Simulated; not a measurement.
**LiAl5B: what a guessed cell relaxes into**

Where does this trial cell of LiAl5B go when cell and atoms are let free?

Method: DFT PBE, scalar-relativistic, plane waves, PAW.

### 1 The starting structure

It takes space group P4/mmm (No. 123, tetragonal). Conventional cell: a = 3.854 Å, b = 3.854 Å, c = 6.241 Å, α = 90.00°, β = 90.00°, γ = 90.00°. Around Li (site symmetry 4/mmm) lie 12 Al at 2.69 to 2.72 Å. Around Al (site symmetry 4/mmm) lie 8 Al at 2.69 Å and 4 Li at 2.72 Å. Around Al (site symmetry 2mm) lie 2 B at 2.29 Å and 1 Al at 2.49 Å. B (site symmetry 4/mmm) has 8 Al at 2.29 Å as nearest neighbours.

As a file:

```
CELL_PARAMETERS angstrom
3.85361 0.00000 0.00000
0.00000 3.85361 0.00000
0.00000 0.00000 6.24098
ATOMIC_POSITIONS crystal
Li 0.00000 0.00000 0.00000
Al 0.50000 0.50000 0.00000
Al 0.50000 0.00000 0.30078
Al 0.00000 0.50000 0.30078
Al 0.50000 0.00000 0.69922
Al 0.00000 0.50000 0.69922
B 0.00000 0.00000 0.50000
```

Recipe of the guess: species swapped into a database cell of YbIn5Rh (P4/mmm, No. 123), with Li on the Yb sites, Al on the In sites and B on the Rh sites. Its size is a rough estimate.

### 2 Probe: one point on a coarse mesh

input.yaml reads:

```yaml
crystal:
  lattice:
    - [3.85361084, 0.0, 0.0]
    - [0.0, 3.85361084, 0.0]
    - [0.0, 0.0, 6.24098431]
  atoms:
    - { symbol: Li, position: [0.0, 0.0, 0.0] }
    - { symbol: Al, position: [0.5, 0.5, 0.0] }
    - { symbol: Al, position: [0.5, 0.0, 0.30078] }
    - { symbol: Al, position: [0.0, 0.5, 0.30078] }
    - { symbol: Al, position: [0.5, 0.0, 0.69922] }
    - { symbol: Al, position: [0.0, 0.5, 0.69922] }
    - { symbol: B, position: [0.0, 0.0, 0.5] }
basis:
  ecutwfc: 420
kpoints:
  mp_grid: { grid: [4, 4, 4] }
hamiltonian:
  xc: pbe
scf:
  occupations: { method: gaussian, width: 0.1 }
  lower_state_search: "off"
output:
  forces: true
  stress: true
  eigenvalues: true
```

Launch:

```console
$ dft run input.yaml --threads 1 --pin off --max-ram 2048MiB --backend cpu --events-out ev --progress --plain --runs-dir out
```

Standard output (excerpt; [...] marks lines left out):

```text
Warning: RAYON_NUM_THREADS=1 ignored (pool sized by the plan → 1); use --threads N
[...]
Pseudopotentials: kind: paw
Pseudopotential: Li, paw, valence charge 3, recommended cutoff 420 eV (normal), Li.paw
Pseudopotential: Al, paw, valence charge 3, recommended cutoff 420 eV (normal), Al.paw
Pseudopotential: B, paw, valence charge 3, recommended cutoff 420 eV (normal), B.paw
Functional definition: PBE
[...]
Crystal: 7 atoms, lattice volume = 92.681 Å³
Basis set: ecut = 420 eV, 1829 PW (Γ), exchange–correlation on 54×54×90 points (8 copies of the dense FFT grid, shifted against one another)
Bands: 18, of which v1, the nominal top of the filled ones, is band 11 counted from 1 (10 counted from 0)
Symmetry: 16 space group operations
[...]
  atom   2  Al     0.00000000    -0.00000000     0.00000000
  atom   3  Al     0.00000000     0.00000000    -0.76461933
  atom   4  Al     0.00000000     0.00000000    -0.76461933
  atom   5  Al     0.00000000     0.00000000     0.76461933
  atom   6  Al     0.00000000     0.00000000     0.76461933
  atom   7  B      0.00000000     0.00000000     0.00000000
[...]
--- Stress (GPa, compression-positive) ---
        9.782154       0.000000       0.000000
        0.000000       9.782154       0.000000
        0.000000       0.000000      18.806506
  P = ⅓ Tr σ = 12.7903 GPa (127.903 kbar)
--- Band table (eV; the first three rows and the last of 18) ---
  k-point 0: bands = ["-37.5801", "-3.6867", "0.1233", "0.6356", "4.5213", "4.5213", "6.9080", "7.3521", "7.5208", "8.4432", "8.4432", "9.0289", "9.0289", "9.6599", "11.4066", "11.6846", "12.2638", "13.5307"]
[...]
```

It took 1.7 s on 1 thread of Arm Neoverse V2, shared host; peak memory 0.32 GiB.

The probe gives pressure 12.8 GPa, largest force 0.76 eV/Å, gap on this mesh none (metal). A guess like this is first relaxed loosely on the coarse mesh.

(Part 1 of 3 ends here.)
